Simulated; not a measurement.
# HgSe: how the settings move a single-point run

Aim: see which settings change the result for HgSe, by how much, and at what cost. The cell is built on a prototype (rocksalt) and needn't be the phase found in nature.

Method: reference: DFT, PBE, plane waves, PAW.

8 further runs of the same task are left out: 1 for a known fault of the program, 7 that didn't finish.

## Step 1: The structure to begin with

Symmetry: Fm-3m, No. 225, cubic system. Conventional cell: a = 5.739 Å, b = 5.739 Å, c = 5.739 Å, α = 90.00°, β = 90.00°, γ = 90.00°. Around Hg (site symmetry m-3m) lie 6 Se at 2.87 Å. Se (site symmetry m-3m) is surrounded by 6 Hg at 2.87 Å.

As a file:

```
Hg Se
1.0
     0.00000    2.86932    2.86932
     2.86932    0.00000    2.86932
     2.86932    2.86932    0.00000
Hg Se
1 1
Direct
  0.00000 0.00000 0.00000
  0.50000 0.50000 0.50000
```

## Step 2: The reference run

input.yaml reads:

```yaml
crystal:
  lattice:
    - [0.0, 2.8693166983, 2.8693166983]
    - [2.8693166983, 0.0, 2.8693166983]
    - [2.8693166983, 2.8693166983, 0.0]
  atoms:
    - { symbol: Hg, position: [0.0, 0.0, 0.0] }
    - { symbol: Se, position: [0.5, 0.5, 0.5] }
kpoints:
  mp_grid: { grid: [6, 6, 6] }
hamiltonian:
  xc: pbe
scf:
  occupations: { method: fermi_dirac, width: 0.02 }
  n_extra_bands: 4
output:
  forces: true
  stress: true
  eigenvalues: true
```

Run with:

```console
> dft run input.yaml --threads 4 --pin off --max-ram 3686MiB --backend cpu --events-out ev --progress --plain --runs-dir out
```

Log:

```text
Warning: RAYON_NUM_THREADS=4 ignored (pool sized by the plan → 4); use --threads N
scf.n_extra_bands = 4 over 18 filled bands (N_el = 36.0): the run solves 22 bands
Engine: dft, x86_64-unknown-linux-gnu
Pseudopotentials: kind: paw
Pseudopotential: Hg, paw, valence charge 20, recommended cutoff 420 eV (normal), Hg.paw
Pseudopotential: Se, paw, valence charge 16, recommended cutoff 420 eV (normal), Se.paw
Functional definition: PBE
  parameter kappa = 0.804
  parameter beta = 0.06672455060314922
  exchange = pbe_x(kappa = kappa, mu = beta*pi^2/3)
  correlation = pbe_c(beta = beta)
Crystal: 2 atoms, lattice volume = 47.246 Å³
Basis set: ecut = 420 eV, 941 PW (Γ), exchange–correlation on 60×60×60 points (8 copies of the dense FFT grid, shifted against one another)
Bands: 22, of which v1, the nominal top of the filled ones, is band 18 counted from 1 (17 counted from 0)
Symmetry: 48 space group operations
Space group: Fm-3m (ITA 225), of the structure as read, at distance tolerance 3.6e-5 Å
k-points: 16 of 216
Non-local potential: Hg, projectors of the file, l = 0: 3, l = 1: 2, l = 2: 2, l = 3: 1
Non-local potential: Se, projectors of the file, l = 0: 2, l = 1: 2, l = 2: 3, l = 3: 1
PAW form: soft (Blöchl's): semilocal exchange-correlation on the pseudo side does not see the compensation charge
PAW one-centre angular grid: Hg, 590 points (default); XC on 64 Gauss nodes
PAW one-centre angular grid: Se, 590 points (default); XC on 64 Gauss nodes
Initial density: superposition of atomic densities (neutral atoms: chi_scale 0, normalization atom), corrected by the library's trained network
Initial wavefunctions: pseudopotential atomic-orbital guess
Functional: x = pbe(κ = 0.804, μ = 0.2195149727645171), c = pbe(β = 0.06672455060314922)
SCF iter   1: F=—  HF=-19282.625725 eV  |F-HF|=—  |Δ(HF+E_count)|=         —  Δρ=4.39e-3  dr2=1.39e-2  ethr=1.77e-3  ⟨swp⟩=5.8  Hψ=1506  notcnv=0
preconditioner: auto → LDOS  [insulator: Δε(μ)=0.079 eV  Ē_g=11.248 eV  σ=0.020 eV  W_gap=0.68  n_scr=14 (ndim 8)  ℏωp=22.9 eV  f_vac=0.034  D(μ)=1.62/eV (n_scr^D=14)  ε∞_Penn≈5.2  β→1.0]
SCF iter   2: F=—  HF=-19282.622697 eV  |F-HF|=—  |Δ(HF+E_count)|=   3.03e-3  Δρ=2.55e-3  dr2=2.74e-3  ethr=3.87e-5  ⟨swp⟩=2.2  Hψ=710  notcnv=0
SCF iter   3: F=—  HF=-19282.622203 eV  |F-HF|=—  |Δ(HF+E_count)|=   4.94e-4  Δρ=9.05e-4  dr2=4.68e-4  ethr=7.60e-6  ⟨swp⟩=2.0  Hψ=688  notcnv=0
SCF iter   4: F=—  HF=-19282.622009 eV  |F-HF|=—  |Δ(HF+E_count)|=   1.94e-4  Δρ=1.53e-4  dr2=1.26e-5  ethr=1.30e-6  ⟨swp⟩=2.0  Hψ=636  notcnv=0
SCF iter   5: F=—  HF=-19282.621991 eV  |F-HF|=—  |Δ(HF+E_count)|=   1.80e-5  Δρ=5.04e-5  dr2=1.72e-6  ethr=3.51e-8  ⟨swp⟩=2.0  Hψ=571  notcnv=0
SCF iter   6: F=-19282.621990 eV  HF=-19282.621990 eV  |F-HF|=4.60e-9  |Δ(HF+E_count)|=   7.77e-7  Δρ=5.22e-6  dr2=1.14e-8  ethr=2.78e-10  ⟨swp⟩=3.0  Hψ=1522  notcnv=0
SCF 1 converged in 6 iterations: F = -19282.621990 eV  dr2 = 1.14e-8
SCF converged after 6 iterations
Free energy (F): -19282.621990 eV
Harris-Foulkes:  -19282.621990 eV  (|F-HF|=4.60e-9)
Internal energy: -19282.619909 eV  (E = F + TS)
E sigma→0 (E₀):  -19282.620949 eV
Entropy (-TS):   -0.002081 eV (-1.040 meV/atom)
Fermi energy:    11.333145 eV
--- Per-component energies (eV) ---
  E_band       = -776.247274
  E_kinetic    = 720.976192
  E_local      = -4913.266768  (includes V_loc(G=0)·N_el)
  E_nonlocal   = -522.112215
  E_hartree    = 2260.588965
  E_xc         = -324.187945
  E_vxc        = -359.942884  (∫ρ·V_xc dr)
  E_paw        = -11856.115778  (= ΣΔE_a)
  E_vpaw       = -223.080063  (= ΣTr[D̂ρ^β])
  E_aug_tail   = 0.000353  (compensation charges beyond the density's cutoff)
  E_ewald      = -4648.502713
  E_smearing   = -0.002081  (= −TS)
  E_closure    = -0.000000  (closes the sum)
  Σ components = -19282.621990   (vs F -19282.621990, Δ=0.00e0)
--- Forces (eV/Å), atoms counted from 1 ---
  atom   1  Hg    -0.00000000     0.00000000    -0.00000000
  atom   2  Se     0.00000000     0.00000000     0.00000000
  max |Σ_I F_I| component: 1.42e-29 eV/Å
--- Stress (GPa, compression-positive) ---
        1.454386       0.000000       0.000000
       -0.000000       1.454386       0.000000
        0.000000      -0.000000       1.454386
  P = ⅓ Tr σ = 1.4544 GPa (14.544 kbar)
--- Band table (eV; the first three rows and the last of 16) ---
  k-point 0: bands = ["-102.9702", "-51.4252", "-51.4252", "-51.4252", "-36.1721", "-36.1721", "-36.1714", "-36.1714", "-36.1714", "-2.1698", "4.9807", "4.9807", "5.0061", "5.0061", "5.0061", "10.0845", "10.2744", "10.2744", "10.2744", "20.6097", "20.6097", "20.6097"]
  k-point 1: bands = ["-102.9702", "-51.4255", "-51.4253", "-51.4253", "-36.1721", "-36.1721", "-36.1714", "-36.1714", "-36.1714", "-1.9592", "4.8425", "4.8425", "4.9415", "5.0678", "5.0678", "7.9877", "10.5671", "10.5671", "12.4542", "18.1348", "19.1661", "19.1661"]
  k-point 2: bands = ["-102.9702", "-51.4260", "-51.4254", "-51.4254", "-36.1720", "-36.1720", "-36.1713", "-36.1713", "-36.1713", "-1.4642", "4.5874", "4.5894", "4.5894", "5.2013", "5.2013", "6.5773", "11.1860", "11.1860", "13.9782", "16.2952", "17.2927", "17.2927"]
  k-point 15: bands = ["-102.9702", "-51.4261", "-51.4258", "-51.4257", "-36.1721", "-36.1720", "-36.1714", "-36.1712", "-36.1711", "-1.2063", "4.7789", "4.8608", "5.1089", "5.3664", "5.7060", "7.5441", "7.6118", "8.4868", "12.3404", "18.0461", "18.3616", "19.6036"]
```

Run time: 1.2 s. Hardware: 4 threads of an x86-64 CPU, shared host; peak memory 0.36 GiB.

## Step 3: Changing settings: mixing.ndim 2

input.yaml, as its differences from that of step 2:

```diff
@@ -15,2 +15,4 @@
   n_extra_bands: 4
+  mixing: { ndim: 2 }
+  max_iter: 68
 output:
```

Run with:

```console
> dft run input.yaml --threads 4 --pin off --max-ram 3686MiB --backend cpu --events-out ev --progress --plain --runs-dir out
```

Log:

```text
Warning: RAYON_NUM_THREADS=4 ignored (pool sized by the plan → 4); use --threads N
scf.n_extra_bands = 4 over 18 filled bands (N_el = 36.0): the run solves 22 bands
[... 9 set-up lines as earlier in the session ...]
Crystal: 2 atoms, lattice volume = 47.246 Å³
Basis set: ecut = 420 eV, 941 PW (Γ), exchange–correlation on 60×60×60 points (8 copies of the dense FFT grid, shifted against one another)
Bands: 22, of which v1, the nominal top of the filled ones, is band 18 counted from 1 (17 counted from 0)
[... 2 set-up lines as earlier in the session ...]
k-points: 16 of 216
[... 8 set-up lines as earlier in the session ...]
SCF iter   1: F=—  HF=-19282.625725 eV  |F-HF|=—  |Δ(HF+E_count)|=         —  Δρ=4.39e-3  dr2=1.39e-2  ethr=1.77e-3  ⟨swp⟩=5.8  Hψ=1506  notcnv=0
preconditioner: auto → LDOS  [insulator: Δε(μ)=0.079 eV  Ē_g=11.248 eV  σ=0.020 eV  W_gap=0.68  n_scr=14 (ndim 2)  ℏωp=22.9 eV  f_vac=0.034  D(μ)=1.62/eV (n_scr^D=14)  ε∞_Penn≈5.2  β→1.0]
SCF iter   2: F=—  HF=-19282.622697 eV  |F-HF|=—  |Δ(HF+E_count)|=   3.03e-3  Δρ=2.55e-3  dr2=2.74e-3  ethr=3.87e-5  ⟨swp⟩=2.2  Hψ=710  notcnv=0
SCF iter   3: F=—  HF=-19282.622203 eV  |F-HF|=—  |Δ(HF+E_count)|=   4.94e-4  Δρ=9.05e-4  dr2=4.68e-4  ethr=7.60e-6  ⟨swp⟩=2.0  Hψ=688  notcnv=0
SCF iter   4: F=—  HF=-19282.622013 eV  |F-HF|=—  |Δ(HF+E_count)|=   1.90e-4  Δρ=3.11e-4  dr2=5.01e-5  ethr=1.30e-6  ⟨swp⟩=2.0  Hψ=632  notcnv=0
SCF iter   5: F=—  HF=-19282.621997 eV  |F-HF|=—  |Δ(HF+E_count)|=   1.62e-5  Δρ=1.26e-4  dr2=1.25e-5  ethr=1.39e-7  ⟨swp⟩=2.0  Hψ=577  notcnv=0
SCF iter   6: F=—  HF=-19282.621990 eV  |F-HF|=—  |Δ(HF+E_count)|=   6.01e-6  Δρ=5.84e-5  dr2=1.63e-6  ethr=3.47e-8  ⟨swp⟩=2.0  Hψ=571  notcnv=0
SCF iter   7: F=—  HF=-19282.621990 eV  |F-HF|=—  |Δ(HF+E_count)|=   4.24e-7  Δρ=2.38e-5  dr2=4.09e-7  ethr=4.51e-9  ⟨swp⟩=2.0  Hψ=577  notcnv=0
SCF iter   8: F=-19282.621990 eV  HF=-19282.621990 eV  |F-HF|=5.16e-8  |Δ(HF+E_count)|=   1.22e-7  Δρ=1.08e-5  dr2=5.73e-8  ethr=2.78e-10  ⟨swp⟩=2.9  Hψ=1386  notcnv=0
SCF 1 converged in 8 iterations: F = -19282.621990 eV  dr2 = 5.73e-8
SCF converged after 8 iterations
Free energy (F): -19282.621990 eV
Harris-Foulkes:  -19282.621990 eV  (|F-HF|=5.16e-8)
Internal energy: -19282.619909 eV  (E = F + TS)
E sigma→0 (E₀):  -19282.620949 eV
Entropy (-TS):   -0.002081 eV (-1.041 meV/atom)
Fermi energy:    11.333103 eV
--- Per-component energies (eV) ---
  E_band       = -776.257446
  E_kinetic    = 720.977396
  E_local      = -4913.275045  (includes V_loc(G=0)·N_el)
  E_nonlocal   = -522.113934
  E_hartree    = 2260.595819
  E_xc         = -324.188017
  E_vxc        = -359.942938  (∫ρ·V_xc dr)
  E_paw        = -11856.113768  (= ΣΔE_a)
  E_vpaw       = -223.082787  (= ΣTr[D̂ρ^β])
  E_aug_tail   = 0.000353  (compensation charges beyond the density's cutoff)
  E_ewald      = -4648.502713
  E_smearing   = -0.002081  (= −TS)
  E_closure    = 0.000000  (closes the sum)
  Σ components = -19282.621990   (vs F -19282.621990, Δ=0.00e0)
--- Forces (eV/Å), atoms counted from 1 ---
  atom   1  Hg    -0.00000000     0.00000000     0.00000000
  atom   2  Se     0.00000000    -0.00000000     0.00000000
  max |Σ_I F_I| component: 1.29e-29 eV/Å
--- Stress (GPa, compression-positive) ---
        1.454467       0.000000       0.000000
        0.000000       1.454467       0.000000
       -0.000000      -0.000000       1.454467
  P = ⅓ Tr σ = 1.4545 GPa (14.545 kbar)
--- Band table (eV; the first three rows and the last of 16) ---
  k-point 0: bands = ["-102.9705", "-51.4255", "-51.4255", "-51.4255", "-36.1727", "-36.1727", "-36.1719", "-36.1719", "-36.1719", "-2.1698", "4.9804", "4.9804", "5.0059", "5.0059", "5.0059", "10.0844", "10.2744", "10.2744", "10.2744", "20.6097", "20.6097", "20.6097"]
  k-point 1: bands = ["-102.9705", "-51.4258", "-51.4256", "-51.4256", "-36.1726", "-36.1726", "-36.1719", "-36.1719", "-36.1719", "-1.9592", "4.8422", "4.8422", "4.9412", "5.0676", "5.0676", "7.9876", "10.5671", "10.5671", "12.4542", "18.1347", "19.1661", "19.1661"]
  k-point 2: bands = ["-102.9705", "-51.4263", "-51.4257", "-51.4257", "-36.1726", "-36.1726", "-36.1719", "-36.1718", "-36.1718", "-1.4643", "4.5872", "4.5892", "4.5892", "5.2010", "5.2010", "6.5772", "11.1859", "11.1859", "13.9781", "16.2951", "17.2927", "17.2927"]
  k-point 15: bands = ["-102.9705", "-51.4264", "-51.4261", "-51.4259", "-36.1727", "-36.1725", "-36.1719", "-36.1717", "-36.1716", "-1.2063", "4.7787", "4.8606", "5.1087", "5.3662", "5.7057", "7.5441", "7.6117", "8.4868", "12.3404", "18.0461", "18.3615", "19.6036"]
```

It took 1.3 s on 4 threads of an x86-64 CPU, shared host; peak memory 0.36 GiB.

With the changed mixing the energy agrees within 0.5 meV/atom. Cost: 8 SCF cycles against 6.

## Step 4: Variant: dispersion d4

input.yaml, as its differences from that of step 2:

```diff
@@ -12,2 +12,3 @@
   xc: pbe
+  dispersion: d4
 scf:
```

Run with:

```console
> dft run input.yaml --threads 4 --pin off --max-ram 3686MiB --backend cpu --events-out ev --progress --plain --runs-dir out
```

Log:

```text
Warning: RAYON_NUM_THREADS=4 ignored (pool sized by the plan → 4); use --threads N
scf.n_extra_bands = 4 over 18 filled bands (N_el = 36.0): the run solves 22 bands
[... 9 set-up lines as earlier in the session ...]
Crystal: 2 atoms, lattice volume = 47.246 Å³
Basis set: ecut = 420 eV, 941 PW (Γ), exchange–correlation on 60×60×60 points (8 copies of the dense FFT grid, shifted against one another)
Bands: 22, of which v1, the nominal top of the filled ones, is band 18 counted from 1 (17 counted from 0)
[... 2 set-up lines as earlier in the session ...]
k-points: 16 of 216
[... 8 set-up lines as earlier in the session ...]
SCF iter   1: F=—  HF=-19283.468114 eV  |F-HF|=—  |Δ(HF+E_count)|=         —  Δρ=4.39e-3  dr2=1.39e-2  ethr=1.77e-3  ⟨swp⟩=5.8  Hψ=1506  notcnv=0
preconditioner: auto → LDOS  [insulator: Δε(μ)=0.079 eV  Ē_g=11.248 eV  σ=0.020 eV  W_gap=0.68  n_scr=14 (ndim 8)  ℏωp=22.9 eV  f_vac=0.034  D(μ)=1.62/eV (n_scr^D=14)  ε∞_Penn≈5.2  β→1.0]
SCF iter   2: F=—  HF=-19283.465086 eV  |F-HF|=—  |Δ(HF+E_count)|=   3.03e-3  Δρ=2.55e-3  dr2=2.74e-3  ethr=3.87e-5  ⟨swp⟩=2.2  Hψ=710  notcnv=0
SCF iter   3: F=—  HF=-19283.464591 eV  |F-HF|=—  |Δ(HF+E_count)|=   4.94e-4  Δρ=9.05e-4  dr2=4.68e-4  ethr=7.60e-6  ⟨swp⟩=2.0  Hψ=688  notcnv=0
SCF iter   4: F=—  HF=-19283.464398 eV  |F-HF|=—  |Δ(HF+E_count)|=   1.94e-4  Δρ=1.53e-4  dr2=1.26e-5  ethr=1.30e-6  ⟨swp⟩=2.0  Hψ=636  notcnv=0
SCF iter   5: F=—  HF=-19283.464380 eV  |F-HF|=—  |Δ(HF+E_count)|=   1.80e-5  Δρ=5.04e-5  dr2=1.72e-6  ethr=3.51e-8  ⟨swp⟩=2.0  Hψ=571  notcnv=0
SCF iter   6: F=-19283.464379 eV  HF=-19283.464379 eV  |F-HF|=4.60e-9  |Δ(HF+E_count)|=   7.77e-7  Δρ=5.22e-6  dr2=1.14e-8  ethr=2.78e-10  ⟨swp⟩=3.0  Hψ=1522  notcnv=0
SCF 1 converged in 6 iterations: F = -19283.464379 eV  dr2 = 1.14e-8
SCF converged after 6 iterations
Free energy (F): -19283.464379 eV
Harris-Foulkes:  -19283.464379 eV  (|F-HF|=4.60e-9)
Internal energy: -19283.462298 eV  (E = F + TS)
E sigma→0 (E₀):  -19283.463338 eV
Entropy (-TS):   -0.002081 eV (-1.040 meV/atom)
Fermi energy:    11.333145 eV
--- Per-component energies (eV) ---
  E_band       = -776.247274
  E_kinetic    = 720.976192
  E_local      = -4913.266768  (includes V_loc(G=0)·N_el)
  E_nonlocal   = -522.112215
  E_hartree    = 2260.588965
  E_xc         = -324.187945
  E_vxc        = -359.942884  (∫ρ·V_xc dr)
  E_paw        = -11856.115778  (= ΣΔE_a)
  E_vpaw       = -223.080063  (= ΣTr[D̂ρ^β])
  E_aug_tail   = 0.000353  (compensation charges beyond the density's cutoff)
  E_ewald      = -4648.502713
  E_disp       = -0.842389  (pairwise vdW)
  E_smearing   = -0.002081  (= −TS)
  E_closure    = -0.000000  (closes the sum)
  Σ components = -19283.464379   (vs F -19283.464379, Δ=0.00e0)
--- Forces (eV/Å), atoms counted from 1 ---
  atom   1  Hg    -0.00000000     0.00000000     0.00000000
  atom   2  Se     0.00000000    -0.00000000     0.00000000
  max |Σ_I F_I| component: 7.10e-30 eV/Å
--- Stress (GPa, compression-positive) ---
       -1.276146       0.000000      -0.000000
        0.000000      -1.276146       0.000000
       -0.000000       0.000000      -1.276146
  P = ⅓ Tr σ = -1.2761 GPa (-12.761 kbar)
--- Band table (eV; the first three rows and the last of 16) ---
  k-point 0: bands = ["-102.9702", "-51.4252", "-51.4252", "-51.4252", "-36.1721", "-36.1721", "-36.1714", "-36.1714", "-36.1714", "-2.1698", "4.9807", "4.9807", "5.0061", "5.0061", "5.0061", "10.0845", "10.2744", "10.2744", "10.2744", "20.6097", "20.6097", "20.6097"]
  k-point 1: bands = ["-102.9702", "-51.4255", "-51.4253", "-51.4253", "-36.1721", "-36.1721", "-36.1714", "-36.1714", "-36.1714", "-1.9592", "4.8425", "4.8425", "4.9415", "5.0678", "5.0678", "7.9877", "10.5671", "10.5671", "12.4542", "18.1348", "19.1661", "19.1661"]
  k-point 2: bands = ["-102.9702", "-51.4260", "-51.4254", "-51.4254", "-36.1720", "-36.1720", "-36.1713", "-36.1713", "-36.1713", "-1.4642", "4.5874", "4.5894", "4.5894", "5.2013", "5.2013", "6.5773", "11.1860", "11.1860", "13.9782", "16.2952", "17.2927", "17.2927"]
  k-point 15: bands = ["-102.9702", "-51.4261", "-51.4258", "-51.4257", "-36.1721", "-36.1720", "-36.1714", "-36.1712", "-36.1711", "-1.2063", "4.7789", "4.8608", "5.1089", "5.3664", "5.7060", "7.5441", "7.6118", "8.4868", "12.3404", "18.0461", "18.3616", "19.6036"]
```

Run time: 1.2 s. Hardware: 4 threads of an x86-64 CPU, shared host; peak memory 0.36 GiB.

The energy moves by -421.2 meV/atom, nearly all of it the dispersion term itself (-421.2 meV/atom); that offset belongs to the model and is no gain or loss of stability; the pressure goes from 1.5 to -1.3 GPa.

## Step 5: Variant: mixing.beta 0.05

input.yaml, as its differences from that of step 2:

```diff
@@ -15,2 +15,4 @@
   n_extra_bands: 4
+  mixing: { beta: 0.05 }
+  max_iter: 100
 output:
```

Run with:

```console
> dft run input.yaml --threads 4 --pin off --max-ram 3686MiB --backend cpu --events-out ev --progress --plain --runs-dir out
```

Log:

```text
Warning: RAYON_NUM_THREADS=4 ignored (pool sized by the plan → 4); use --threads N
scf.n_extra_bands = 4 over 18 filled bands (N_el = 36.0): the run solves 22 bands
[... 9 set-up lines as earlier in the session ...]
Crystal: 2 atoms, lattice volume = 47.246 Å³
Basis set: ecut = 420 eV, 941 PW (Γ), exchange–correlation on 60×60×60 points (8 copies of the dense FFT grid, shifted against one another)
Bands: 22, of which v1, the nominal top of the filled ones, is band 18 counted from 1 (17 counted from 0)
[... 2 set-up lines as earlier in the session ...]
k-points: 16 of 216
[... 8 set-up lines as earlier in the session ...]
SCF iter   1: F=—  HF=-19282.625725 eV  |F-HF|=—  |Δ(HF+E_count)|=         —  Δρ=4.39e-3  dr2=1.39e-2  ethr=1.77e-3  ⟨swp⟩=5.8  Hψ=1506  notcnv=0
preconditioner: auto → LDOS  [insulator: Δε(μ)=0.079 eV  Ē_g=11.248 eV  σ=0.020 eV  W_gap=0.68  n_scr=14 (ndim 8)  ℏωp=22.9 eV  f_vac=0.034  D(μ)=1.62/eV (n_scr^D=14)  ε∞_Penn≈5.2  β=0.05 kept]
SCF iter   2: F=—  HF=-19282.626097 eV  |F-HF|=—  |Δ(HF+E_count)|=   3.72e-4  Δρ=4.21e-3  dr2=1.31e-2  ethr=3.87e-5  ⟨swp⟩=1.4  Hψ=491  notcnv=0
SCF iter   3: F=—  HF=-19282.622021 eV  |F-HF|=—  |Δ(HF+E_count)|=   4.08e-3  Δρ=1.16e-3  dr2=4.45e-4  ethr=3.64e-5  ⟨swp⟩=2.4  Hψ=536  notcnv=0
SCF iter   4: F=—  HF=-19282.622009 eV  |F-HF|=—  |Δ(HF+E_count)|=   1.22e-5  Δρ=4.84e-4  dr2=1.21e-4  ethr=1.24e-6  ⟨swp⟩=2.8  Hψ=660  notcnv=0
SCF iter   5: F=—  HF=-19282.621991 eV  |F-HF|=—  |Δ(HF+E_count)|=   1.80e-5  Δρ=1.14e-4  dr2=1.91e-6  ethr=3.35e-7  ⟨swp⟩=2.1  Hψ=494  notcnv=0
SCF iter   6: F=—  HF=-19282.621990 eV  |F-HF|=—  |Δ(HF+E_count)|=   1.25e-6  Δρ=2.67e-5  dr2=1.28e-7  ethr=5.31e-9  ⟨swp⟩=2.0  Hψ=577  notcnv=0
SCF iter   7: F=-19282.621990 eV  HF=-19282.621990 eV  |F-HF|=4.73e-9  |Δ(HF+E_count)|=   4.71e-8  Δρ=4.09e-6  dr2=4.31e-9  ethr=2.78e-10  ⟨swp⟩=4.9  Hψ=1431  notcnv=0
SCF 1 converged in 7 iterations: F = -19282.621990 eV  dr2 = 4.31e-9
SCF converged after 7 iterations
Free energy (F): -19282.621990 eV
Harris-Foulkes:  -19282.621990 eV  (|F-HF|=4.73e-9)
Internal energy: -19282.619909 eV  (E = F + TS)
E sigma→0 (E₀):  -19282.620949 eV
Entropy (-TS):   -0.002081 eV (-1.040 meV/atom)
Fermi energy:    11.333126 eV
--- Per-component energies (eV) ---
  E_band       = -776.247720
  E_kinetic    = 720.975944
  E_local      = -4913.264671  (includes V_loc(G=0)·N_el)
  E_nonlocal   = -522.113867
  E_hartree    = 2260.587322
  E_xc         = -324.188050
  E_vxc        = -359.943014  (∫ρ·V_xc dr)
  E_paw        = -11856.114226  (= ΣΔE_a)
  E_vpaw       = -223.080273  (= ΣTr[D̂ρ^β])
  E_aug_tail   = 0.000353  (compensation charges beyond the density's cutoff)
  E_ewald      = -4648.502713
  E_smearing   = -0.002081  (= −TS)
  E_closure    = -0.000000  (closes the sum)
  Σ components = -19282.621990   (vs F -19282.621990, Δ=0.00e0)
--- Forces (eV/Å), atoms counted from 1 ---
  atom   1  Hg    -0.00000000     0.00000000     0.00000000
  atom   2  Se     0.00000000    -0.00000000    -0.00000000
  max |Σ_I F_I| component: 1.56e-29 eV/Å
--- Stress (GPa, compression-positive) ---
        1.454242       0.000000      -0.000000
       -0.000000       1.454242       0.000000
       -0.000000      -0.000000       1.454242
  P = ⅓ Tr σ = 1.4542 GPa (14.542 kbar)
--- Band table (eV; the first three rows and the last of 16) ---
  k-point 0: bands = ["-102.9701", "-51.4251", "-51.4251", "-51.4251", "-36.1723", "-36.1723", "-36.1716", "-36.1716", "-36.1716", "-2.1698", "4.9807", "4.9807", "5.0062", "5.0062", "5.0062", "10.0845", "10.2744", "10.2744", "10.2744", "20.6097", "20.6097", "20.6097"]
  k-point 1: bands = ["-102.9701", "-51.4254", "-51.4252", "-51.4252", "-36.1722", "-36.1722", "-36.1715", "-36.1715", "-36.1715", "-1.9592", "4.8425", "4.8425", "4.9415", "5.0679", "5.0679", "7.9877", "10.5671", "10.5671", "12.4542", "18.1348", "19.1661", "19.1661"]
  k-point 2: bands = ["-102.9701", "-51.4259", "-51.4253", "-51.4253", "-36.1722", "-36.1722", "-36.1715", "-36.1714", "-36.1714", "-1.4643", "4.5874", "4.5895", "4.5895", "5.2013", "5.2013", "6.5773", "11.1860", "11.1860", "13.9782", "16.2952", "17.2927", "17.2927"]
  k-point 15: bands = ["-102.9701", "-51.4260", "-51.4257", "-51.4256", "-36.1723", "-36.1721", "-36.1715", "-36.1714", "-36.1713", "-1.2063", "4.7789", "4.8608", "5.1089", "5.3665", "5.7060", "7.5441", "7.6118", "8.4868", "12.3404", "18.0461", "18.3615", "19.6036"]
```

It took 1.3 s on 4 threads of an x86-64 CPU, shared host; peak memory 0.36 GiB.

The changed mixing doesn't alter the result here (within 0.5 meV/atom). Cost: 7 SCF cycles against 6.

[end of part 1 of 2]
